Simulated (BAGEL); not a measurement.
# B3LYP/6-31G(d) (density fitting with qzvpp-jkfit, spherical functions) run of BN2H4F (SMILES NB(N)F)

Aim: the energy change on altering one bond length of BN2H4F at B3LYP/6-31G* (density fitting with qzvpp-jkfit, spherical functions), from 2 runs. 

Program for the calculation: BAGEL 1.2.2.

**1. The system as given**

The species is BN2H4F (8 atoms), meant as a singlet with charge 0. As SMILES, `NB(N)F`. The coordinates come from a PBE0-D4/def2-TZVP relaxation.

Bond lengths: N1–B2 1.409 Å, B2–N3 1.409 Å, B2–F4 1.350 Å, N1–H5 1.003 Å, N1–H6 1.002 Å, N3–H7 1.002 Å, N3–H8 1.003 Å. Angles: N1–B2–N3 124.8°, N1–B2–F4 117.6°, N3–B2–F4 117.6°, B2–N1–H5 121.2°, B2–N1–H6 124.3°, B2–N3–H7 124.3°, B2–N3–H8 121.2°, H5–N1–H6 114.5°, H7–N3–H8 114.5°.

**2. The energy at B3LYP/6-31G(d) (density fitting with qzvpp-jkfit, spherical functions)**

The input, job.json:

```json
{ "bagel": [

{
  "title": "molecule",
  "basis": "6-31gs.json",
  "df_basis": "qzvpp-jkfit",
  "angstrom": true,
  "geometry": [
    { "atom": "N", "xyz": [      -0.498800,       1.126200,      -0.251400 ] },
    { "atom": "B", "xyz": [      -0.102600,      -0.220500,      -0.374700 ] },
    { "atom": "N", "xyz": [       0.632300,      -0.934100,       0.593100 ] },
    { "atom": "F", "xyz": [      -0.452700,      -0.874800,      -1.502100 ] },
    { "atom": "H", "xyz": [      -1.022300,       1.582800,      -0.975200 ] },
    { "atom": "H", "xyz": [      -0.293400,       1.705100,       0.540500 ] },
    { "atom": "H", "xyz": [       0.943100,      -0.548000,       1.464100 ] },
    { "atom": "H", "xyz": [       0.886500,      -1.893900,       0.449900 ] }
  ]
},

{
  "title": "ks",
  "xc_func": "b3lyp",
  "charge": 0
},

{
  "title": "print",
  "file": "orbitals.molden",
  "orbitals": true
}

]}
```

The basis set 6-31G* is read from a file made from the Basis Set Exchange's data (not shown).

On the command line:

```
$ BAGEL_NUM_THREADS=1 BAGEL job.json > job.out
```

Output:

```text
* using 1 threads per process

  ===============================================================
  ===============================================================

  *** Geometry ***

  { "atom" : "N", "xyz" : [     -0.942595,      2.128210,     -0.475077 ] },
  { "atom" : "B", "xyz" : [     -0.193886,     -0.416685,     -0.708080 ] },
  { "atom" : "N", "xyz" : [      1.194874,     -1.765193,      1.120797 ] },
  { "atom" : "F", "xyz" : [     -0.855479,     -1.653132,     -2.838558 ] },
  { "atom" : "H", "xyz" : [     -1.931867,      2.991059,     -1.842861 ] },
  { "atom" : "H", "xyz" : [     -0.554446,      3.222172,      1.021397 ] },
  { "atom" : "H", "xyz" : [      1.782201,     -1.035570,      2.766748 ] },
  { "atom" : "H", "xyz" : [      1.675242,     -3.578952,      0.850188 ] },

  Number of auxiliary basis functions:      378

  Since a DF basis is specified, we compute 2- and 3-index integrals:
    o Being stored without compression. Storage requirement is 0.012 GB

  Number of basis functions:       64
  Number of electrons      :       32

    * METHOD: MOLECULE                             0.11

  *** Kohn-Sham DFT ***

    * Removing 14342 points whose weight is below 1.00e-10
    * Grid points: 104906

  === Nuclear Repulsion ===
   114.9610438144

       - DIIS with orbital gradients will be used.

  === KS iteration (b3lyp / 6-31gs.json) ===
      0       -214.34800203          0.15433207           0.18
      1       -198.17127912          0.16169676           0.18
      2       -169.37942318          0.30273693           0.18
      3       -224.85764560          0.17988130           0.18
      4       -233.16000491          0.10212560           0.18
      5       -235.19028047          0.07444471           0.18
      6       -235.70616754          0.05673478           0.18
      7       -236.65628232          0.01722477           0.18
      8       -236.73357226          0.00491004           0.18
      9       -236.73925460          0.00138567           0.18
     10       -236.73974093          0.00011872           0.22
     11       -236.73974342          0.00003432           0.21
     12       -236.73974351          0.00002676           0.22
     13       -236.73974369          0.00000212           0.20
     14       -236.73974369          0.00000140           0.19
     15       -236.73974369          0.00000016           0.19
     16       -236.73974369          0.00000011           0.19
     17       -236.73974369          0.00000002           0.18
     18       -236.73974369          0.00000000           0.18
    * SCF iteration converged.

    * Permanent dipole moment:
           (   -0.228796,    -0.427879,    -0.737210) a.u.

    * METHOD: KS                                   3.96

    * METHOD: PRINT                                0.01

  ===============================================================
```

It took 4.2 s on 1 thread of Arm Neoverse V2, shared host; peak memory 0.32 GiB.

**3. The distorted shape**

The input, input.json:

```json
{ "bagel" : [

{
  "title" : "molecule",
  "basis" : "6-31gs.json",
  "df_basis" : "qzvpp-jkfit",
  "angstrom" : true,
  "geometry" : [
    { "atom" : "N", "xyz" : [      -0.575056,       1.414126,      -0.208442 ] },
    { "atom" : "B", "xyz" : [      -0.178856,       0.067426,      -0.331742 ] },
    { "atom" : "N", "xyz" : [       0.556044,      -0.646174,       0.636058 ] },
    { "atom" : "F", "xyz" : [      -0.528956,      -0.586874,      -1.459142 ] },
    { "atom" : "H", "xyz" : [      -1.098556,       1.870726,      -0.932242 ] },
    { "atom" : "H", "xyz" : [      -0.369656,       1.993026,       0.583458 ] },
    { "atom" : "H", "xyz" : [       0.866844,      -0.260074,       1.507058 ] },
    { "atom" : "H", "xyz" : [       0.886500,      -1.893900,       0.449900 ] }
  ]
},

{ "title" : "ks", "xc_func" : "b3lyp" },

{ "title" : "print", "file" : "orbitals.molden", "orbitals" : true }

]}
```

The basis set 6-31G* is read from a file made from the Basis Set Exchange's data (not shown).

On the command line:

```
$ BAGEL_NUM_THREADS=1 BAGEL input.json > input.out
```

Output:

```text
* using 1 threads per process

  ===============================================================
  ===============================================================

  *** Geometry ***

  { "atom" : "N", "xyz" : [     -1.086698,      2.672311,     -0.393898 ] },
  { "atom" : "B", "xyz" : [     -0.337989,      0.127417,     -0.626902 ] },
  { "atom" : "N", "xyz" : [      1.050771,     -1.221092,      1.201975 ] },
  { "atom" : "F", "xyz" : [     -0.999582,     -1.109031,     -2.757379 ] },
  { "atom" : "H", "xyz" : [     -2.075970,      3.535160,     -1.761682 ] },
  { "atom" : "H", "xyz" : [     -0.698549,      3.766273,      1.102576 ] },
  { "atom" : "H", "xyz" : [      1.638098,     -0.491469,      2.847927 ] },
  { "atom" : "H", "xyz" : [      1.675242,     -3.578952,      0.850188 ] },

  Number of auxiliary basis functions:      378

  Since a DF basis is specified, we compute 2- and 3-index integrals:
    o Being stored without compression. Storage requirement is 0.012 GB

  Number of basis functions:       64
  Number of electrons      :       32

    * METHOD: MOLECULE                             0.11

  *** Kohn-Sham DFT ***

    * Removing 13976 points whose weight is below 1.00e-10
    * Grid points: 105272

  === Nuclear Repulsion ===
   113.7402041654

       - DIIS with orbital gradients will be used.

  === KS iteration (b3lyp / 6-31gs.json) ===
      0       -214.36036626          0.15285337           0.20
      1       -197.88778908          0.15953866           0.19
      2       -169.54872445          0.31801610           0.19
      3       -221.11006917          0.19806260           0.20
      4       -230.90409012          0.13251823           0.20
      5       -232.33794014          0.12331088           0.20
      6       -234.94516451          0.07493424           0.20
      7       -234.50173845          0.08321915           0.19
      8       -236.45727593          0.02941734           0.19
      9       -236.65993462          0.01127829           0.19
     10       -236.69149391          0.00475498           0.18
     11       -236.69659215          0.00157663           0.18
     12       -236.69691458          0.00108632           0.19
     13       -236.69722204          0.00006932           0.19
     14       -236.69722307          0.00002951           0.19
     15       -236.69722327          0.00000693           0.18
     16       -236.69722328          0.00000591           0.19
     17       -236.69722329          0.00000035           0.19
     18       -236.69722329          0.00000010           0.19
     19       -236.69722329          0.00000006           0.19
     20       -236.69722329          0.00000002           0.19
     21       -236.69722329          0.00000000           0.19
    * SCF iteration converged.

    * Permanent dipole moment:
           (   -0.240779,    -0.386424,    -0.733013) a.u.

    * METHOD: KS                                   4.58

    * METHOD: PRINT                                0.01

  ===============================================================
```

It took 5.1 s on 1 thread of Arm Neoverse V2, shared host; peak memory 0.32 GiB.

**4. What came out**

Level: B3LYP/6-31G* (density fitting with qzvpp-jkfit, spherical functions).

```
                                                         quantity          value
                                        first shape: total energy  -236.73974 Eh
                                       first shape: dipole moment         2.24 D
                                         first shape: HOMO energy       -6.34 eV
                                         first shape: LUMO energy        2.18 eV
                                       first shape: HOMO–LUMO gap        8.52 eV
                                    distorted shape: total energy  -236.69722 Eh
                                   distorted shape: dipole moment         2.19 D
                                     distorted shape: HOMO energy       -6.27 eV
                                     distorted shape: LUMO energy        0.51 eV
                                   distorted shape: HOMO–LUMO gap        6.78 eV
energy change with the N3–H8 bond stretched from 1.003 to 1.304 Å       1.157 eV
```

With the N3–H8 bond stretched from 1.003 to 1.304 Å the energy rises by 1.16 eV (27 kcal/mol). The first shape isn't relaxed at this level, so the change isn't measured from a minimum.
